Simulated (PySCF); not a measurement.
# C₃H₈FNSi: core binding energies at several levels of theory, part 2 of 4

PySCF 2.14.0. Atoms count from 0. Earlier steps stand in the parts before.

**5. Core-electron binding energies: PBE0, X2C**

The job: settings as JSON, then the geometry in Å.

```
{"job": {"kind": "xps", "xc": "PBE0"}, "charge": 0, "multiplicity": 1}
C      2.859103    -0.248417    -0.104613
C      1.682228     0.374047    -0.121698
F      1.459111     1.351160    -1.029802
Si     0.211733     0.076544     1.023255
N     -1.170737     0.046973    -0.007372
C     -2.525676    -0.205425     0.416488
H      3.655985     0.022634    -0.802949
H      3.039596    -1.047696     0.616438
H      0.196707     1.149623     2.075123
H      0.395460    -1.227715     1.728534
H     -1.090174     0.585972    -0.863529
H     -2.529739    -0.902302     1.270158
H     -3.076031     0.700791     0.736837
H     -3.113138    -0.686750    -0.383350
```

Method: delta-SCF UKS PBE0, pcX-2 on the ionised atom, pcseg-1 elsewhere, spin-free X2C.

The log of the run:

```text
ground state, core basis on atom 0 (C), 159 functions
  cycle   1  E = -563.38356187  |g| = 4.88e-01
  cycle   2  E = -563.34643203  |g| = 6.51e-01
  cycle   3  E = -563.43178934  |g| = 7.31e-02
  cycle   4  E = -563.43294665  |g| = 2.94e-02
  cycle   5  E = -563.43314716  |g| = 9.34e-03
  cycle   6  E = -563.43316446  |g| = 3.70e-03
  cycle   7  E = -563.43316643  |g| = 2.92e-04
  E(ground) = -563.43289514 Eh
hole in C 1s of atom 0
  cycle   1  E = -552.20751131  |g| = 1.51e+00
  cycle   2  E = -550.57577085  |g| = 1.99e+00
  cycle   3  E = -552.42144555  |g| = 8.30e-01
  cycle   4  E = -552.74001972  |g| = 2.63e-01
  cycle   5  E = -552.77063218  |g| = 1.07e-01
  cycle   6  E = -552.77556241  |g| = 2.03e-02
  cycle   7  E = -552.77574249  |g| = 1.17e-02
  cycle   8  E = -552.77580833  |g| = 3.65e-03
  cycle   9  E = -552.77582104  |g| = 1.79e-03
  cycle  10  E = -552.77582641  |g| = 1.04e-03
  cycle  11  E = -552.77582906  |g| = 5.40e-04
  cycle  12  E = -552.77582916  |g| = 1.95e-04
  E(ion) = -552.77557978 Eh   <S^2> = 0.7750   hole on atom = 1.000   binding energy = 290.000 eV
ground state, core basis on atom 1 (C), 159 functions
  cycle   1  E = -563.43755121  |g| = 6.23e-02
  cycle   2  E = -563.43731193  |g| = 4.09e-02
  cycle   3  E = -563.43747059  |g| = 3.10e-02
  cycle   4  E = -563.43770487  |g| = 3.61e-03
  cycle   5  E = -563.43770740  |g| = 2.82e-04
  E(ground) = -563.43774352 Eh
hole in C 1s of atom 1
  cycle   1  E = -552.14208261  |g| = 1.51e+00
  cycle   2  E = -549.17533023  |g| = 2.59e+00
  cycle   3  E = -552.31493405  |g| = 9.63e-01
  cycle   4  E = -552.65022102  |g| = 3.84e-01
  cycle   5  E = -552.70376197  |g| = 1.31e-01
  cycle   6  E = -552.70832048  |g| = 6.67e-02
  cycle   7  E = -552.71029915  |g| = 1.16e-02
  cycle   8  E = -552.71040969  |g| = 5.61e-03
  cycle   9  E = -552.71046291  |g| = 3.23e-03
  cycle  10  E = -552.71051102  |g| = 1.65e-03
  cycle  11  E = -552.71052563  |g| = 8.69e-04
  cycle  12  E = -552.71052696  |g| = 2.69e-04
  E(ion) = -552.71053842 Eh   <S^2> = 0.7984   hole on atom = 1.000   binding energy = 291.902 eV
ground state, core basis on atom 2 (F), 159 functions
  cycle   1  E = -563.48302454  |g| = 1.11e-01
  cycle   2  E = -563.48276814  |g| = 5.60e-02
  cycle   3  E = -563.48286715  |g| = 5.14e-02
  cycle   4  E = -563.48324979  |g| = 2.63e-03
  cycle   5  E = -563.48325196  |g| = 8.80e-04
  cycle   6  E = -563.48325339  |g| = 2.13e-04
  E(ground) = -563.48288621 Eh
hole in F 1s of atom 2
  cycle   1  E = -537.14624589  |g| = 2.60e+00
  cycle   2  E = -536.42457406  |g| = 2.36e+00
  cycle   3  E = -537.67553081  |g| = 8.67e-01
  cycle   4  E = -537.99437792  |g| = 3.76e-01
  cycle   5  E = -538.05344431  |g| = 9.87e-02
  cycle   6  E = -538.05769158  |g| = 4.37e-02
  cycle   7  E = -538.05855356  |g| = 1.23e-02
  cycle   8  E = -538.05862299  |g| = 2.94e-03
  cycle   9  E = -538.05862929  |g| = 8.01e-04
  cycle  10  E = -538.05863005  |g| = 3.88e-04
  E(ion) = -538.05839478 Eh   <S^2> = 0.7558   hole on atom = 1.000   binding energy = 691.836 eV
ground state, core basis on atom 3 (Si), 170 functions
  cycle   1  E = -563.50193631  |g| = 2.17e-01
  cycle   2  E = -563.50139505  |g| = 8.97e-02
  cycle   3  E = -563.50142094  |g| = 8.65e-02
  cycle   4  E = -563.50262156  |g| = 8.02e-03
  cycle   5  E = -563.50263120  |g| = 2.42e-03
  cycle   6  E = -563.50263266  |g| = 3.67e-04
  E(ground) = -563.50245486 Eh
hole in Si 1s of atom 3
  cycle   1  E = -494.63810572  |g| = 4.39e+00
  cycle   2  E = -495.00429881  |g| = 1.92e+00
  cycle   3  E = -495.49453968  |g| = 6.47e-01
  cycle   4  E = -495.66840874  |g| = 2.96e-01
  cycle   5  E = -495.70780485  |g| = 1.00e-01
  cycle   6  E = -495.71273036  |g| = 1.95e-02
  cycle   7  E = -495.71287388  |g| = 7.88e-03
  cycle   8  E = -495.71289980  |g| = 2.39e-03
  cycle   9  E = -495.71290305  |g| = 3.02e-04
  E(ion) = -495.71272582 Eh   <S^2> = 0.7518   hole on atom = 1.000   binding energy = 1844.652 eV
hole in Si 2p of atom 3
  cycle   1  E = -559.24967475  |g| = 1.23e+00
  cycle   2  E = -559.24799349  |g| = 9.69e-01
  cycle   3  E = -559.53977902  |g| = 2.63e-01
  cycle   4  E = -559.57130986  |g| = 1.02e-01
  cycle   5  E = -559.57573450  |g| = 3.80e-02
  cycle   6  E = -559.57642033  |g| = 9.95e-03
  cycle   7  E = -559.57646321  |g| = 2.55e-03
  cycle   8  E = -559.57646600  |g| = 7.35e-04
  cycle   9  E = -559.57646617  |g| = 2.11e-04
  E(ion) = -559.57629667 Eh   <S^2> = 0.7527   hole on atom = 1.002   binding energy = 106.836 eV
  2p3/2 = 106.609 eV   2p1/2 = 107.225 eV
ground state, core basis on atom 4 (N), 159 functions
  cycle   1  E = -563.44494360  |g| = 7.34e-02
  cycle   2  E = -563.44491555  |g| = 2.22e-02
  cycle   3  E = -563.44487781  |g| = 2.64e-02
  cycle   4  E = -563.44502273  |g| = 1.60e-03
  cycle   5  E = -563.44502319  |g| = 2.12e-04
  E(ground) = -563.44485602 Eh
hole in N 1s of atom 4
  cycle   1  E = -547.89656254  |g| = 1.88e+00
  cycle   2  E = -547.48203907  |g| = 1.93e+00
  cycle   3  E = -548.56883858  |g| = 2.93e-01
  cycle   4  E = -548.59479628  |g| = 1.00e-01
  cycle   5  E = -548.59889606  |g| = 4.73e-02
  cycle   6  E = -548.59995329  |g| = 8.07e-03
  cycle   7  E = -548.59998565  |g| = 2.06e-03
  cycle   8  E = -548.59998900  |g| = 7.62e-04
  cycle   9  E = -548.59999045  |g| = 5.64e-04
  cycle  10  E = -548.59998910  |g| = 1.30e-04
  E(ion) = -548.59977404 Eh   <S^2> = 0.7606   hole on atom = 1.000   binding energy = 403.955 eV
ground state, core basis on atom 5 (C), 159 functions
  cycle   1  E = -563.43110018  |g| = 6.24e-02
  cycle   2  E = -563.43097673  |g| = 3.60e-02
  cycle   3  E = -563.43111835  |g| = 2.44e-02
  cycle   4  E = -563.43124241  |g| = 2.59e-03
  cycle   5  E = -563.43124455  |g| = 2.13e-04
  E(ground) = -563.43100179 Eh
hole in C 1s of atom 5
  cycle   1  E = -552.18295569  |g| = 1.51e+00
  cycle   2  E = -551.50182610  |g| = 1.78e+00
  cycle   3  E = -552.67229620  |g| = 3.38e-01
  cycle   4  E = -552.71474192  |g| = 1.69e-01
  cycle   5  E = -552.72726338  |g| = 4.92e-02
  cycle   6  E = -552.72816583  |g| = 1.48e-02
  cycle   7  E = -552.72825501  |g| = 4.72e-03
  cycle   8  E = -552.72826693  |g| = 2.61e-03
  cycle   9  E = -552.72827191  |g| = 9.48e-04
  cycle  10  E = -552.72827252  |g| = 4.38e-04
  E(ion) = -552.72805705 Eh   <S^2> = 0.7634   hole on atom = 1.000   binding energy = 291.242 eV
```

Run time: 40 s. Hardware: 1 thread of Intel Xeon 6975P-C, shared host; peak memory 0.73 GiB.

The holes in one table. −ε is the ground-state orbital energy:

```csv
hole,stands for,environment,ΔSCF (eV; 2p as the shell's mean),−ε (eV),⟨S²⟩
C1s on C0,C0,terminal =CH2 carbon,290.00,278.5,0.775
C1s on C1,C1,fully substituted alkene carbon bonded to F,291.90,280.4,0.798
F1s on F2,F2,vinylic fluorine,691.84,674.9,0.756
Si1s on Si3,Si3,"silicon bonded to C, N, 2 H",1844.65,1806.9,0.752
Si2p on Si3,Si3,"silicon bonded to C, N, 2 H",106.81,99.7,0.753
N1s on N4,N4,"nitrogen bonded to C, Si, H",403.96,391.2,0.761
C1s on C5,C5,methyl carbon bonded to N,291.24,279.1,0.763
```

With the spin-orbit splitting: Si3 2p3/2 106.61, 2p1/2 107.23 eV. The table gives each 2p level as the mean over the whole 2p shell (two parts 2p3/2, one part 2p1/2), which differs a little from the single hole in the log.

**6. Core-electron binding energies: PBE, X2C**

Same as in step 5 but for these lines:

```diff
@@ -1,2 +1,2 @@
-{"job": {"kind": "xps", "xc": "PBE0"}, "charge": 0, "multiplicity": 1}
+{"job": {"kind": "xps", "xc": "PBE"}, "charge": 0, "multiplicity": 1}
 C      2.859103    -0.248417    -0.104613
```

Level: delta-SCF UKS PBE, pcX-2 on the ionised atom, pcseg-1 elsewhere, spin-free X2C.

The log of the run:

```text
ground state, core basis on atom 0 (C), 159 functions
  cycle   1  E = -563.30962245  |g| = 6.01e-01
  cycle   2  E = -563.12736076  |g| = 1.06e+00
  cycle   3  E = -563.38326166  |g| = 1.84e-01
  cycle   4  E = -563.39138452  |g| = 7.06e-02
  cycle   5  E = -563.39233450  |g| = 3.43e-02
  cycle   6  E = -563.39261559  |g| = 6.43e-03
  cycle   7  E = -563.39262482  |g| = 1.20e-03
  cycle   8  E = -563.39262516  |g| = 3.28e-04
  E(ground) = -563.39227930 Eh
hole in C 1s of atom 0
  cycle   1  E = -552.18265324  |g| = 1.52e+00
  cycle   2  E = -549.97722103  |g| = 2.32e+00
  cycle   3  E = -552.28580565  |g| = 9.47e-01
  cycle   4  E = -552.67275572  |g| = 4.17e-01
  cycle   5  E = -552.73908526  |g| = 1.62e-01
  cycle   6  E = -552.74628424  |g| = 8.20e-02
  cycle   7  E = -552.75170627  |g| = 2.10e-02
  cycle   8  E = -552.75188874  |g| = 1.29e-02
  cycle   9  E = -552.75195469  |g| = 2.72e-03
  cycle  10  E = -552.75196054  |g| = 1.22e-03
  cycle  11  E = -552.75196099  |g| = 3.69e-04
  E(ion) = -552.75164428 Eh   <S^2> = 0.7681   hole on atom = 1.000   binding energy = 289.546 eV
ground state, core basis on atom 1 (C), 159 functions
  cycle   1  E = -563.39608344  |g| = 7.73e-02
  cycle   2  E = -563.39501315  |g| = 7.26e-02
  cycle   3  E = -563.39530230  |g| = 6.17e-02
  cycle   4  E = -563.39624319  |g| = 1.80e-02
  cycle   5  E = -563.39631178  |g| = 9.08e-04
  cycle   6  E = -563.39631191  |g| = 3.03e-04
  E(ground) = -563.39635489 Eh
hole in C 1s of atom 1
  cycle   1  E = -552.11769582  |g| = 1.53e+00
  cycle   2  E = -545.27197682  |g| = 3.24e+00
  cycle   3  E = -551.99554176  |g| = 1.16e+00
  cycle   4  E = -552.55745490  |g| = 5.55e-01
  cycle   5  E = -552.66281958  |g| = 2.41e-01
  cycle   6  E = -552.55265244  |g| = 3.87e-01
  cycle   7  E = -552.68169482  |g| = 9.91e-02
  cycle   8  E = -552.68561260  |g| = 3.10e-02
  cycle   9  E = -552.68612927  |g| = 6.44e-03
  cycle  10  E = -552.68614694  |g| = 4.53e-03
  cycle  11  E = -552.68615732  |g| = 2.07e-03
  cycle  12  E = -552.68616227  |g| = 4.90e-04
  E(ion) = -552.68617315 Eh   <S^2> = 0.7769   hole on atom = 1.000   binding energy = 291.439 eV
ground state, core basis on atom 2 (F), 159 functions
  cycle   1  E = -563.44171867  |g| = 1.40e-01
  cycle   2  E = -563.44054239  |g| = 9.80e-02
  cycle   3  E = -563.44042638  |g| = 1.02e-01
  cycle   4  E = -563.44199115  |g| = 1.48e-02
  cycle   5  E = -563.44204858  |g| = 2.08e-03
  cycle   6  E = -563.44204852  |g| = 5.88e-04
  cycle   7  E = -563.44204856  |g| = 1.30e-04
  E(ground) = -563.44155170 Eh
hole in F 1s of atom 2
  cycle   1  E = -537.10915907  |g| = 2.62e+00
  cycle   2  E = -535.00586970  |g| = 2.88e+00
  cycle   3  E = -536.91043437  |g| = 1.40e+00
  cycle   4  E = -537.90993484  |g| = 5.04e-01
  cycle   5  E = -537.97756520  |g| = 2.92e-01
  cycle   6  E = -538.01707005  |g| = 1.33e-01
  cycle   7  E = -538.02474051  |g| = 4.50e-02
  cycle   8  E = -538.02572475  |g| = 5.19e-03
  cycle   9  E = -538.02573870  |g| = 1.49e-03
  cycle  10  E = -538.02574055  |g| = 4.91e-04
  E(ion) = -538.02542744 Eh   <S^2> = 0.7546   hole on atom = 1.000   binding energy = 691.608 eV
ground state, core basis on atom 3 (Si), 170 functions
  cycle   1  E = -563.46189461  |g| = 2.72e-01
  cycle   2  E = -563.46073976  |g| = 1.08e-01
  cycle   3  E = -563.45851016  |g| = 1.55e-01
  cycle   4  E = -563.46242710  |g| = 2.29e-02
  cycle   5  E = -563.46250808  |g| = 1.13e-02
  cycle   6  E = -563.46254288  |g| = 1.38e-03
  cycle   7  E = -563.46254364  |g| = 3.06e-04
  E(ground) = -563.46234707 Eh
hole in Si 1s of atom 3
  cycle   1  E = -494.63306348  |g| = 4.42e+00
  cycle   2  E = -494.03225867  |g| = 2.56e+00
  cycle   3  E = -494.80097685  |g| = 1.23e+00
  cycle   4  E = -495.54457974  |g| = 5.63e-01
  cycle   5  E = -495.63445663  |g| = 3.91e-01
  cycle   6  E = -495.71313842  |g| = 1.04e-01
  cycle   7  E = -495.71698778  |g| = 4.35e-02
  cycle   8  E = -495.71769611  |g| = 1.37e-02
  cycle   9  E = -495.71779370  |g| = 2.59e-03
  cycle  10  E = -495.71779580  |g| = 1.28e-03
  cycle  11  E = -495.71779728  |g| = 2.75e-04
  E(ion) = -495.71759934 Eh   <S^2> = 0.7514   hole on atom = 1.000   binding energy = 1843.428 eV
hole in Si 2p of atom 3
  cycle   1  E = -559.22039703  |g| = 1.24e+00
  cycle   2  E = -558.70804506  |g| = 1.43e+00
  cycle   3  E = -559.40652786  |g| = 5.04e-01
  cycle   4  E = -559.52005098  |g| = 2.40e-01
  cycle   5  E = -559.54129377  |g| = 1.36e-01
  cycle   6  E = -559.54979146  |g| = 4.53e-02
  cycle   7  E = -559.55066678  |g| = 1.32e-02
  cycle   8  E = -559.55074850  |g| = 1.77e-03
  cycle   9  E = -559.55075027  |g| = 1.00e-03
  cycle  10  E = -559.55075145  |g| = 3.37e-04
  E(ion) = -559.55056154 Eh   <S^2> = 0.7517   hole on atom = 1.002   binding energy = 106.445 eV
  2p3/2 = 106.212 eV   2p1/2 = 106.837 eV
ground state, core basis on atom 4 (N), 159 functions
  cycle   1  E = -563.40398462  |g| = 9.20e-02
  cycle   2  E = -563.40379704  |g| = 3.69e-02
  cycle   3  E = -563.40347312  |g| = 5.43e-02
  cycle   4  E = -563.40410939  |g| = 6.28e-03
  cycle   5  E = -563.40411812  |g| = 2.21e-03
  cycle   6  E = -563.40411964  |g| = 4.34e-04
  E(ground) = -563.40392944 Eh
hole in N 1s of atom 4
  cycle   1  E = -547.86602869  |g| = 1.89e+00
  cycle   2  E = -545.00318143  |g| = 2.81e+00
  cycle   3  E = -548.31064615  |g| = 6.79e-01
  cycle   4  E = -548.49258521  |g| = 3.67e-01
  cycle   5  E = -548.53647617  |g| = 2.67e-01
  cycle   6  E = -548.56674835  |g| = 8.86e-02
  cycle   7  E = -548.57062415  |g| = 2.06e-02
  cycle   8  E = -548.57079241  |g| = 1.10e-02
  cycle   9  E = -548.57083686  |g| = 1.57e-03
  cycle  10  E = -548.57083933  |g| = 4.57e-04
  E(ion) = -548.57056253 Eh   <S^2> = 0.7585   hole on atom = 1.000   binding energy = 403.636 eV
ground state, core basis on atom 5 (C), 159 functions
  cycle   1  E = -563.39087428  |g| = 7.57e-02
  cycle   2  E = -563.39053796  |g| = 4.81e-02
  cycle   3  E = -563.39057055  |g| = 4.60e-02
  cycle   4  E = -563.39100923  |g| = 7.86e-03
  cycle   5  E = -563.39102446  |g| = 1.54e-03
  cycle   6  E = -563.39102445  |g| = 5.80e-04
  cycle   7  E = -563.39102489  |g| = 5.93e-05
  E(ground) = -563.39071043 Eh
hole in C 1s of atom 5
  cycle   1  E = -552.15569241  |g| = 1.52e+00
  cycle   2  E = -548.94328628  |g| = 2.66e+00
  cycle   3  E = -550.03883171  |g| = 1.66e+00
  cycle   4  E = -552.55042578  |g| = 5.78e-01
  cycle   5  E = -552.66893150  |g| = 2.73e-01
  cycle   6  E = -552.67915536  |g| = 2.18e-01
  cycle   7  E = -552.70009157  |g| = 7.47e-02
  cycle   8  E = -552.70232855  |g| = 3.31e-02
  cycle   9  E = -552.70287641  |g| = 9.68e-03
  cycle  10  E = -552.70291470  |g| = 2.98e-03
  cycle  11  E = -552.70291835  |g| = 5.56e-04
  cycle  12  E = -552.70291800  |g| = 1.20e-04
  E(ion) = -552.70263361 Eh   <S^2> = 0.7609   hole on atom = 1.000   binding energy = 290.837 eV
```

Wall time 21 s (1 thread of Intel Xeon 6975P-C, shared host); peak memory 0.7 GiB.

Binding energies by hole, beside the orbital energy of the ground state; the difference holds orbital relaxation and, for a density functional, its self-interaction error:

```csv
hole,stands for,environment,ΔSCF (eV; 2p as the shell's mean),−ε (eV),⟨S²⟩
C1s on C0,C0,terminal =CH2 carbon,289.55,269.2,0.768
C1s on C1,C1,fully substituted alkene carbon bonded to F,291.44,271.0,0.777
F1s on F2,F2,vinylic fluorine,691.61,660.9,0.755
Si1s on Si3,Si3,"silicon bonded to C, N, 2 H",1843.43,1783.6,0.751
Si2p on Si3,Si3,"silicon bonded to C, N, 2 H",106.42,94.2,0.752
N1s on N4,N4,"nitrogen bonded to C, Si, H",403.64,380.4,0.759
C1s on C5,C5,methyl carbon bonded to N,290.84,269.9,0.761
```

With the spin-orbit splitting: Si3 2p3/2 106.21, 2p1/2 106.84 eV. The table gives each 2p level as the mean over the whole 2p shell (two parts 2p3/2, one part 2p1/2), which differs a little from the single hole in the log.

(Part 2 of 4 ends here.)
